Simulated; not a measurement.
# BSb2As3: one candidate of a structure search, part 2 of 2

Aim: relax a trial structure of BSb2As3 and see where it ends.

DFT PBE, scalar-relativistic, plane waves, PAW.

## 4. Final relaxation

The end of the coarse run is made exact in the group found at a tolerance of 0.06 Å and reduced to its primitive cell.

The input, input.yaml:

```yaml
crystal:
  lattice:
    - [4.7625186789, 0.0, 0.0]
    - [0.0, 4.7625186789, 0.0]
    - [0.0, 0.0, 8.7101921328]
  atoms:
    - { symbol: B, position: [0.0, 0.0, 0.0] }
    - { symbol: Sb, position: [0.5, 0.5, 0.846685748] }
    - { symbol: Sb, position: [0.5, 0.5, 0.153314252] }
    - { symbol: As, position: [0.0, 0.5, 0.5] }
    - { symbol: As, position: [0.5, 0.0, 0.5] }
    - { symbol: As, position: [0.5, 0.5, 0.5] }
basis:
  ecutwfc: 420
kpoints:
  mp_grid: { grid: [8, 8, 6] }
hamiltonian:
  xc: pbe
scf:
  occupations: { method: gaussian, width: 0.1 }
output:
  forces: true
  stress: true
  eigenvalues: true
  write_density: true
  write_potential: true
  elf: true
  volumetric_format: npy
relax:
  adjacent_minimum: "off"
  f_tol: 0.01
  max_steps: 80
  cell: { stress_tol: 0.05 }
```

Launch:

```sh
> dft run input.yaml --threads 1 --pin off --max-ram 2560MiB --backend cpu --events-out ev --progress --plain --runs-dir out
```

The program printed:

```text
Warning: RAYON_NUM_THREADS=1 ignored (pool sized by the plan → 1); use --threads N
Engine: dft, x86_64-unknown-linux-gnu
Pseudopotentials: kind: paw
Pseudopotential: B, paw, valence charge 3, recommended cutoff 420 eV (normal), B.paw
Pseudopotential: Sb, paw, valence charge 15, recommended cutoff 420 eV (normal), Sb.paw
Pseudopotential: As, paw, valence charge 15, recommended cutoff 420 eV (normal), As.paw
Functional definition: PBE
  parameter kappa = 0.804
  parameter beta = 0.06672455060314922
  exchange = pbe_x(kappa = kappa, mu = beta*pi^2/3)
  correlation = pbe_c(beta = beta)
Crystal: 6 atoms, lattice volume = 197.561 Å³
Basis set: ecut = 420 eV, 3821 PW (Γ), exchange–correlation on 64×64×120 points (8 copies of the dense FFT grid, shifted against one another)
Bands: 47, of which v1, the nominal top of the filled ones, is band 39 counted from 1 (38 counted from 0)
Symmetry: 16 space group operations
Space group: P4/mmm (ITA 123), of the structure as read, at distance tolerance 5.8e-5 Å
k-points: 60 of 384
Non-local potential: B, projectors of the file, l = 0: 2, l = 1: 2, l = 2: 1
Non-local potential: Sb, projectors of the file, l = 0: 2, l = 1: 2, l = 2: 2, l = 3: 2
Non-local potential: As, projectors of the file, l = 0: 2, l = 1: 2, l = 2: 3, l = 3: 1
PAW form: soft (Blöchl's): semilocal exchange-correlation on the pseudo side does not see the compensation charge
PAW one-centre angular grid: B, 110 points (default); XC on 64 Gauss nodes
PAW one-centre angular grid: Sb, 590 points (default); XC on 64 Gauss nodes
PAW one-centre angular grid: As, 590 points (default); XC on 64 Gauss nodes
Initial density: superposition of atomic densities (neutral atoms: chi_scale 0, normalization atom), corrected by the library's trained network
Initial wavefunctions: pseudopotential atomic-orbital guess
Functional: x = pbe(κ = 0.804, μ = 0.2195149727645171), c = pbe(β = 0.06672455060314922)
SCF iter   1: F=—  HF=-27683.644722 eV  |F-HF|=—  |Δ(HF+E_count)|=         —  Δρ=3.98e-3  dr2=9.79e-2  ethr=1.77e-3  ⟨swp⟩=9.3  Hψ=11485  notcnv=0
preconditioner: auto → LDOS  [metal: Δε(μ)=0.014 eV  Ē_g=6.807 eV  σ=0.100 eV  W_gap=0.08  n_scr=38 (ndim 8)  ℏωp=14.0 eV  f_vac=0.077  D(μ)=5.29/eV (n_scr^D=38)  β→1.0]
SCF iter   2: F=—  HF=-27683.633619 eV  |F-HF|=—  |Δ(HF+E_count)|=   1.11e-2  Δρ=1.28e-3  dr2=1.04e-2  ethr=1.25e-4  ⟨swp⟩=1.7  Hψ=3542  notcnv=0  defer=6
SCF iter   3: F=—  HF=-27683.633295 eV  |F-HF|=—  |Δ(HF+E_count)|=   3.24e-4  Δρ=7.09e-4  dr2=9.03e-4  ethr=1.33e-5  ⟨swp⟩=2.0  Hψ=4530  notcnv=0  defer=6
SCF iter   4: F=—  HF=-27683.632836 eV  |F-HF|=—  |Δ(HF+E_count)|=   4.59e-4  Δρ=1.36e-4  dr2=9.51e-5  ethr=1.16e-6  ⟨swp⟩=2.0  Hψ=5063  notcnv=0  defer=6
SCF iter   5: F=—  HF=-27683.632833 eV  |F-HF|=—  |Δ(HF+E_count)|=   2.78e-6  Δρ=4.51e-5  dr2=4.58e-6  ethr=1.22e-7  ⟨swp⟩=2.0  Hψ=5068  notcnv=0  defer=6
SCF iter   6: F=—  HF=-27683.632833 eV  |F-HF|=—  |Δ(HF+E_count)|=   6.06e-7  Δρ=1.86e-5  dr2=8.23e-7  ethr=5.88e-9  ⟨swp⟩=2.3  Hψ=5143  notcnv=0  defer=6
SCF iter   7: F=-27683.632834 eV  HF=-27683.632834 eV  |F-HF|=5.16e-9  |Δ(HF+E_count)|=   3.13e-7  Δρ=5.21e-6  dr2=7.70e-8  ethr=1.28e-10  ⟨swp⟩=12.3  Hψ=20197  notcnv=0
SCF 1 converged in 7 iterations: F = -27683.632834 eV  dr2 = 7.70e-8
relax step   1: F+E_penalty+E_count = -27683.63283370 eV  Δ(F+E_penalty+E_count) = +0.000e0 eV  max|allowed force component| = 1.560e-1 eV/Å  Δτ_max = 0.0000 Å  P = +0.965 GPa  Ω = 197.561 Å³  (7 SCF iters, dr2 threshold 1.00e-7 eV, accepted)
Crystal: 6 atoms, lattice volume = 200.915 Å³
Basis set: ecut = 420 eV, 3881 PW (Γ), exchange–correlation on 64×64×120 points (8 copies of the dense FFT grid, shifted against one another)
Initial density: handed on by an earlier stage of this run
Initial wavefunctions: those handed on with the density
iter 1 solved again at ethr=4.03e-5 eV; its pass at ethr=3.10e-3 eV (dr2=3.15e-2 eV) is discarded
SCF iter   1: F=—  HF=-27683.688449 eV  |F-HF|=—  |Δ(HF+E_count)|=         —  Δρ=1.62e-3  dr2=3.11e-2  ethr=4.03e-5  ⟨swp⟩=2.0  Hψ=13660  notcnv=0
preconditioner: auto → LDOS  [metal: Δε(μ)=0.018 eV  Ē_g=6.736 eV  σ=0.100 eV  W_gap=0.10  n_scr=38 (ndim 8)  ℏωp=13.9 eV  f_vac=0.080  D(μ)=5.80/eV (n_scr^D=38)  β→1.0]
SCF iter   2: F=—  HF=-27683.685059 eV  |F-HF|=—  |Δ(HF+E_count)|=   3.39e-3  Δρ=4.84e-4  dr2=1.02e-3  ethr=3.98e-5  ⟨swp⟩=1.1  Hψ=2823  notcnv=0
SCF iter   3: F=—  HF=-27683.685069 eV  |F-HF|=—  |Δ(HF+E_count)|=   9.79e-6  Δρ=1.64e-4  dr2=1.12e-4  ethr=1.31e-6  ⟨swp⟩=2.0  Hψ=4756  notcnv=0
SCF iter   4: F=—  HF=-27683.685068 eV  |F-HF|=—  |Δ(HF+E_count)|=   1.29e-6  Δρ=4.21e-5  dr2=9.12e-6  ethr=1.43e-7  ⟨swp⟩=2.0  Hψ=5126  notcnv=0
SCF iter   5: F=—  HF=-27683.685063 eV  |F-HF|=—  |Δ(HF+E_count)|=   4.13e-6  Δρ=1.52e-5  dr2=1.50e-6  ethr=1.17e-8  ⟨swp⟩=2.0  Hψ=5159  notcnv=0
SCF iter   6: F=-27683.685063 eV  HF=-27683.685063 eV  |F-HF|=3.59e-8  |Δ(HF+E_count)|=   1.12e-8  Δρ=5.78e-6  dr2=1.69e-7  ethr=7.69e-10  ⟨swp⟩=11.5  Hψ=21910  notcnv=0
SCF 2 converged in 6 iterations: F = -27683.685063 eV  dr2 = 1.69e-7
relax step   2: F+E_penalty+E_count = -27683.68506335 eV  Δ(F+E_penalty+E_count) = -5.223e-2 eV  max|allowed force component| = 1.763e-1 eV/Å  Δτ_max = 0.0177 Å  P = +0.150 GPa  Ω = 200.915 Å³  energy of the carried Pulay correction = -4.512e-4 eV  (6 SCF iters, dr2 threshold 6.00e-7 eV, accepted)
Crystal: 6 atoms, lattice volume = 196.763 Å³
Basis set: ecut = 420 eV, 3823 PW (Γ), exchange–correlation on 64×64×120 points (8 copies of the dense FFT grid, shifted against one another)
iter 1 solved again at ethr=5.25e-5 eV; its pass at ethr=3.10e-3 eV (dr2=4.10e-2 eV) is discarded
SCF iter   1: F=—  HF=-27683.677509 eV  |F-HF|=—  |Δ(HF+E_count)|=         —  Δρ=2.94e-3  dr2=4.04e-2  ethr=5.25e-5  ⟨swp⟩=1.9  Hψ=16302  notcnv=0
preconditioner: auto → LDOS  [metal: Δε(μ)=0.011 eV  Ē_g=6.781 eV  σ=0.100 eV  W_gap=0.06  n_scr=38 (ndim 8)  ℏωp=14.0 eV  f_vac=0.076  D(μ)=6.07/eV (n_scr^D=38)  β→1.0]
SCF iter   2: F=—  HF=-27683.672298 eV  |F-HF|=—  |Δ(HF+E_count)|=   5.21e-3  Δρ=8.55e-4  dr2=3.33e-3  ethr=5.18e-5  ⟨swp⟩=1.4  Hψ=2860  notcnv=0
SCF iter   3: F=—  HF=-27683.672448 eV  |F-HF|=—  |Δ(HF+E_count)|=   1.50e-4  Δρ=2.76e-4  dr2=1.69e-4  ethr=4.27e-6  ⟨swp⟩=2.3  Hψ=4377  notcnv=0
SCF iter   4: F=—  HF=-27683.672458 eV  |F-HF|=—  |Δ(HF+E_count)|=   1.08e-5  Δρ=8.50e-5  dr2=2.06e-5  ethr=2.17e-7  ⟨swp⟩=2.0  Hψ=5162  notcnv=0
SCF iter   5: F=—  HF=-27683.672445 eV  |F-HF|=—  |Δ(HF+E_count)|=   1.35e-5  Δρ=3.09e-5  dr2=4.59e-6  ethr=2.64e-8  ⟨swp⟩=2.0  Hψ=5166  notcnv=0
SCF iter   6: F=-27683.672444 eV  HF=-27683.672445 eV  |F-HF|=2.26e-7  |Δ(HF+E_count)|=   3.01e-7  Δρ=1.21e-5  dr2=5.67e-7  ethr=7.69e-10  ⟨swp⟩=10.7  Hψ=25168  notcnv=0
SCF 3 converged in 6 iterations: F = -27683.672444 eV  dr2 = 5.67e-7
relax step   3: F+E_penalty+E_count = -27683.67244429 eV  Δ(F+E_penalty+E_count) = +1.262e-2 eV  max|allowed force component| = 2.448e-1 eV/Å  Δτ_max = 0.0829 Å  P = +0.342 GPa  Ω = 196.763 Å³  energy of the carried Pulay correction = +1.085e-4 eV  (6 SCF iters, dr2 threshold 6.00e-7 eV, rejected (line search))
[... 15 lines left out ...]
relax step   4: F+E_penalty+E_count = -27683.70631943 eV  Δ(F+E_penalty+E_count) = -2.126e-2 eV  max|allowed force component| = 3.109e-2 eV/Å  Δτ_max = 0.0315 Å  P = -0.126 GPa  Ω = 200.677 Å³  energy of the carried Pulay correction = -4.194e-4 eV  (10 SCF iters, accepted)
[... 10 lines left out ...]
relax step   5: F+E_penalty+E_count = -27683.70892486 eV  Δ(F+E_penalty+E_count) = -2.605e-3 eV  max|allowed force component| = 5.984e-2 eV/Å  Δτ_max = 0.0102 Å  P = +0.104 GPa  Ω = 198.925 Å³  energy of the carried Pulay correction = -1.844e-4 eV  (5 SCF iters, dr2 threshold 5.34e-7 eV, accepted)
[... 9 lines left out ...]
relax step   6: F+E_penalty+E_count = -27683.70929802 eV  Δ(F+E_penalty+E_count) = -3.732e-4 eV  max|allowed force component| = 4.617e-3 eV/Å  Δτ_max = 0.0018 Å  P = -0.004 GPa  Ω = 199.452 Å³  energy of the carried Pulay correction = -2.553e-4 eV  (4 SCF iters, dr2 threshold 2.24e-7 eV, accepted)
Basis set: ecut = 420 eV, 3857 PW (Γ), exchange–correlation on 72×72×120 points (8 copies of the dense FFT grid, shifted against one another)
Initial wavefunctions: pseudopotential atomic-orbital guess (no wavefunctions were taken with the density)
iter 1 solved again at ethr=2.01e-7 eV; its pass at ethr=3.10e-3 eV (dr2=1.57e-4 eV) is discarded
SCF iter   1: F=—  HF=-27683.709549 eV  |F-HF|=—  |Δ(HF+E_count)|=         —  Δρ=2.98e-5  dr2=3.19e-7  ethr=2.01e-7  ⟨swp⟩=3.0  Hψ=17898  notcnv=0
preconditioner: auto → LDOS  [metal: Δε(μ)=0.001 eV  Ē_g=6.725 eV  σ=0.100 eV  W_gap=0.01  n_scr=38 (ndim 8)  ℏωp=13.9 eV  f_vac=0.076  D(μ)=5.73/eV (n_scr^D=38)  β→1.0]
SCF iter   2: F=—  HF=-27683.709600 eV  |F-HF|=—  |Δ(HF+E_count)|=   5.02e-5  Δρ=7.75e-6  dr2=1.47e-7  ethr=4.09e-10  ⟨swp⟩=3.0  Hψ=5691  notcnv=0
SCF iter   3: F=—  HF=-27683.709599 eV  |F-HF|=—  |Δ(HF+E_count)|=   7.56e-8  Δρ=2.75e-6  dr2=1.28e-8  ethr=1.88e-10  ⟨swp⟩=2.1  Hψ=5151  notcnv=0
SCF iter   4: F=—  HF=-27683.709599 eV  |F-HF|=—  |Δ(HF+E_count)|=   2.27e-8  Δρ=5.67e-7  dr2=8.77e-10  ethr=1.65e-11  ⟨swp⟩=2.1  Hψ=4384  notcnv=0
SCF iter   5: F=—  HF=-27683.709599 eV  |F-HF|=—  |Δ(HF+E_count)|=  6.55e-10  Δρ=1.92e-7  dr2=1.27e-10  ethr=1.12e-12  ⟨swp⟩=2.2  Hψ=4207  notcnv=0
SCF iter   6: F=-27683.709599 eV  HF=-27683.709599 eV  |F-HF|=3.64e-12  |Δ(HF+E_count)|=  3.64e-12  Δρ=5.14e-8  dr2=8.14e-12  ethr=1.00e-12  ⟨swp⟩=7.2  Hψ=13590  notcnv=0
SCF 7 converged in 6 iterations: F = -27683.709599 eV  dr2 = 8.14e-12
relax step   7: F+E_penalty+E_count = -27683.70959945 eV  Δ(F+E_penalty+E_count) = -3.014e-4 eV  max|allowed force component| = 4.471e-3 eV/Å  Δτ_max = 0.0000 Å  P = -0.003 GPa  Ω = 199.452 Å³  stress off target by 9.73e-3 GPa  SCF on the basis re-selected at this cell (its energy is not comparable with the rows above)  (6 SCF iters)
basis re-selected at this cell: Δ(F+E_penalty+E_count) = -3.014e-4 eV, ΔP = +0.001 GPa vs the last step (what re-selecting the basis moved, of the pressure what is left beyond the Pulay correction that the steps carried, after the strain that the cell walked since its last selection, with what the two solves' SCF thresholds leave and, on support functions, any second-order correction that the steps lacked; it is no measure of the basis error at this ecutwfc). The dense FFT grid was sized anew with the basis: this SCF ran on 36×36×60 points, the steps before it on 32×32×60, so part of this shift can come from that change (see relax.cell in the input reference). This SCF's stress stands 9.73e-3 GPa from its target on what of the cell is left free (relax.cell.stress_tol is 5.00e-2 GPa) and its largest allowed force component is 4.47e-3 eV/Å (relax.f_tol is 1.00e-2 eV/Å): within both
SCF converged after 6 iterations
Free energy (F): -27683.709599 eV
Harris-Foulkes:  -27683.709599 eV  (|F-HF|=3.64e-12)
Internal energy: -27683.680936 eV  (E = F + TS)
E sigma→0 (E₀):  -27683.695268 eV
Entropy (-TS):   -0.028664 eV (-4.777 meV/atom)
Fermi energy:    5.000054 eV
--- Per-component energies (eV) ---
  E_band       = -1409.764575
  E_kinetic    = 745.173348
  E_local      = -12587.912169  (includes V_loc(G=0)·N_el)
  E_nonlocal   = -1272.143204
  E_hartree    = 6223.449642
  E_xc         = -535.972195
  E_vxc        = -453.642978  (∫ρ·V_xc dr)
  E_paw        = -14730.316841  (= ΣΔE_a)
  E_vpaw       = -288.139135  (= ΣTr[D̂ρ^β])
  E_aug_tail   = 0.000018  (compensation charges beyond the density's cutoff)
  E_ewald      = -5525.959534
  E_smearing   = -0.028664  (= −TS)
  E_closure    = 0.000000  (closes the sum)
  Σ components = -27683.709599   (vs F -27683.709599, Δ=0.00e0)
--- Forces (eV/Å), atoms counted from 1 ---
  atom   1  B     -0.00000000     0.00000000     0.00000000
  atom   2  Sb     0.00000000     0.00000000    -0.00447069
  atom   3  Sb     0.00000000     0.00000000     0.00447069
  atom   4  As     0.00000000     0.00000000     0.00000000
  atom   5  As    -0.00000000     0.00000000     0.00000000
  atom   6  As    -0.00000000     0.00000000     0.00000000
  max |Σ_I F_I| component: 8.67e-19 eV/Å
--- Stress (GPa, compression-positive) ---
       -0.009591       0.000000       0.000000
        0.000000      -0.009591       0.000000
        0.000000       0.000000       0.009732
  P = ⅓ Tr σ = -0.0032 GPa (-0.032 kbar)
--- Band table (eV; the first three rows and the last of 60) ---
  k-point 0: bands = ["-31.3091", "-31.2681", "-31.2390", "-31.2374", "-31.2374", "-30.8240", "-30.8106", "-30.8073", "-30.7866", "-30.7727", "-30.7727", "-30.7434", "-30.7434", "-30.7387", "-30.7324", "-24.0692", "-23.9384", "-23.9384", "-23.8951", "-23.8941", "-23.8849", "-23.8840", "-23.8421", "-23.8421", "-23.7825", "-9.1328", "-4.8597", "-4.4739", "-3.2167", "-1.7910", "-0.9586", "-0.9586", "0.2226", "2.1124", "3.3015", "3.8785", "3.8785", "5.0173", "5.2977", "5.4702", "5.4702", "5.7461", "5.7461", "6.8668", "7.0910", "7.0910", "9.6585"]
  k-point 1: bands = ["-31.3091", "-31.2681", "-31.2390", "-31.2374", "-31.2374", "-30.8240", "-30.8106", "-30.8073", "-30.7866", "-30.7727", "-30.7727", "-30.7434", "-30.7434", "-30.7387", "-30.7324", "-24.0693", "-23.9383", "-23.9383", "-23.8951", "-23.8941", "-23.8849", "-23.8840", "-23.8421", "-23.8421", "-23.7825", "-9.1312", "-4.9339", "-4.4739", "-3.0543", "-1.7466", "-0.9571", "-0.9571", "0.1994", "1.3839", "3.8312", "3.8312", "4.0844", "5.0129", "5.4200", "5.4671", "5.4671", "5.8683", "5.8683", "6.7896", "7.0651", "7.0651", "9.7480"]
  k-point 2: bands = ["-31.3091", "-31.2681", "-31.2390", "-31.2374", "-31.2374", "-30.8240", "-30.8106", "-30.8073", "-30.7866", "-30.7727", "-30.7727", "-30.7434", "-30.7434", "-30.7387", "-30.7324", "-24.0694", "-23.9383", "-23.9383", "-23.8951", "-23.8941", "-23.8849", "-23.8840", "-23.8422", "-23.8422", "-23.7824", "-9.1279", "-5.0574", "-4.4739", "-2.7463", "-1.5738", "-0.9542", "-0.9542", "0.0298", "0.5797", "3.7464", "3.7464", "4.9466", "5.0043", "5.4653", "5.4653", "5.7872", "6.1270", "6.1270", "6.8323", "6.9914", "6.9914", "9.5900"]
  k-point 59: bands = ["-31.2600", "-31.2495", "-31.2336", "-31.2336", "-31.2306", "-30.8374", "-30.8374", "-30.8135", "-30.8135", "-30.7780", "-30.7755", "-30.7445", "-30.7425", "-30.7379", "-30.7379", "-24.0691", "-23.9385", "-23.9385", "-23.8944", "-23.8941", "-23.8842", "-23.8841", "-23.8423", "-23.8423", "-23.7820", "-7.6285", "-6.0524", "-6.0524", "-4.7890", "-1.8999", "0.0260", "0.6493", "1.7949", "2.1957", "2.1957", "4.4132", "4.4132", "5.0937", "5.0937", "5.1322", "5.8304", "6.2536", "6.2536", "7.3464", "7.3886", "7.4463", "7.6337"]
--- Relaxed structure (6 steps of the walk, 5 accepted, 1 SCFs on fresh bases) ---
  F+E_penalty+E_count = -27683.70959945 eV   max|allowed force component| = 4.471e-3 eV/Å   (the final SCF, on the basis selected at the relaxed cell)
  cell:  # Å, volume = 199.4519 Å³
    - [4.8619787232406715, -3.34658920407887e-34, 0.0]
    - [-3.34658920407887e-34, 4.8619787232406715, 0.0]
    - [0.0, 0.0, 8.437467198029346]
  atoms:
    - { symbol: B, position: [-4.343013965183244e-34, -1.5164743234393486e-35, 0.0] }
    - { symbol: Sb, position: [0.5, 0.5, 0.8396700148293113] }
    - { symbol: Sb, position: [0.5, 0.5, 0.16032998517068844] }
    - { symbol: As, position: [-4.2671902490112755e-34, 0.5, 0.4999999999999999] }
    - { symbol: As, position: [0.5, -1.7692200440125734e-35, 0.4999999999999999] }
    - { symbol: As, position: [0.5, 0.5, 0.4999999999999999] }
```

Wall time 4.6 min (1 thread of Intel Xeon at 2.70GHz, shared host); peak memory 0.74 GiB.

Relaxation path:

```csv
step,E - E(step 1) (eV/cell),largest force component (eV/Å),pressure (GPa),volume (Å³)
1,0.0000,0.1560,0.97,197.56
2,-0.0522,0.1763,0.15,200.92
3,-0.0396,0.2448,0.34,196.76
4,-0.0735,0.0311,-0.13,200.68
5,-0.0761,0.0598,0.10,198.93
6,-0.0765,0.0046,0.00,199.45
7,-0.0768,0.0045,0.00,199.45
```

Step 1 is the start. Step 7 repeats the geometry before it on a plane-wave basis chosen anew for that cell, so its energy need not be comparable with the rows above. Step 3 was tried and not accepted.

|  | before | after | change |
| --- | --- | --- | --- |
| a (Å) | 4.763 | 4.862 | +2.1 % |
| b (Å) | 4.763 | 4.862 | +2.1 % |
| c (Å) | 8.710 | 8.437 | -3.1 % |
| volume (Å³/atom) | 32.93 | 33.24 | +1.0 % |
| shortest distance (Å) | 2.381 | 2.431 | +2.1 % |
| space group (0.01 Å) | P4/mmm | P4/mmm | same |

Forces and stress were held to the start's 16 operations: a distortion of lower symmetry was not tested.

Density in a lattice plane of the grid's cell (edges 4.86 and 8.44 Å, at 0.500 of the third edge), which holds Sb and As.

Ten even steps from ' ' (0.02 e/Å³) to '@' (29.47 e/Å³):
```
                            
            ......          
            --**--          
            ::--::          
                            
                            
                            
                            
--..        ..--..        ..
@@==        ==@@==        ==
--..        ..--..        ..
                            
                            
                            
                            
            ::--::          
            --**--          
            ......          
                            
                            
```
Columns run along the first of these edges and rows up along the second, over one cell in 14 and 20 even steps from the bottom left corner. Atoms in the plane (fractional): Sb at (0.50, 0.84), Sb at (0.50, 0.16), As at (1.00, 0.50), As at (0.50, 0.50).

ELF in the same plane.

Ten even steps from '0' (0.00) to '9' (0.74):
```
00256544456520
01476421246741
01575300035751
01476410146741
11256544456521
53224566654223
99532466642359
99855788875589
46877864687786
43778833388773
46877864687786
99855788875589
99532466642359
53224566654223
11256544456521
01476410146741
01575300035751
01476421246741
00256544456520
00246677766420
```
Columns run along the first of these edges and rows up along the second, over one cell in 14 and 20 even steps from the bottom left corner. Atoms in the plane (fractional): Sb at (0.50, 0.84), Sb at (0.50, 0.16), As at (1.00, 0.50), As at (0.50, 0.50).

Both are smooth fields of the valence electrons: close to the nuclei they are not physical.

Maxima of ELF outside the ion cores: 0.93 in the shell around B, 0.8 Å from B; 0.74 beside As, off the lines to its neighbours, 1.3 Å from As; 0.63 in the shell around As, 0.9 Å from As.

## 5. What came out

What follows sums up all 2 parts. Changes of volume or cell count from the first structure of part 1.

| quantity | value |
| --- | --- |
| symmetry at the end (tolerance 0.05 Å) | space group P4/mmm (No. 123) |
| conventional cell | a = 4.862 Å, b = 4.862 Å, c = 8.437 Å, α = 90.00°, β = 90.00°, γ = 90.00° |
| volume | 33.24 Å³/atom |
| energy over the elements | +1.60 eV/atom |
| gap on the mesh | none (metal) |

**Reading.** The space group P4/mmm (No. 123) is kept, and the volume per atom grows by 45.1 % from the first guess. The formation energy is positive, so the separate elements lie lower. No finished test with a distortion of lower symmetry is shown, so the end may be a saddle point. The runs treat Sb without spin-orbit coupling.
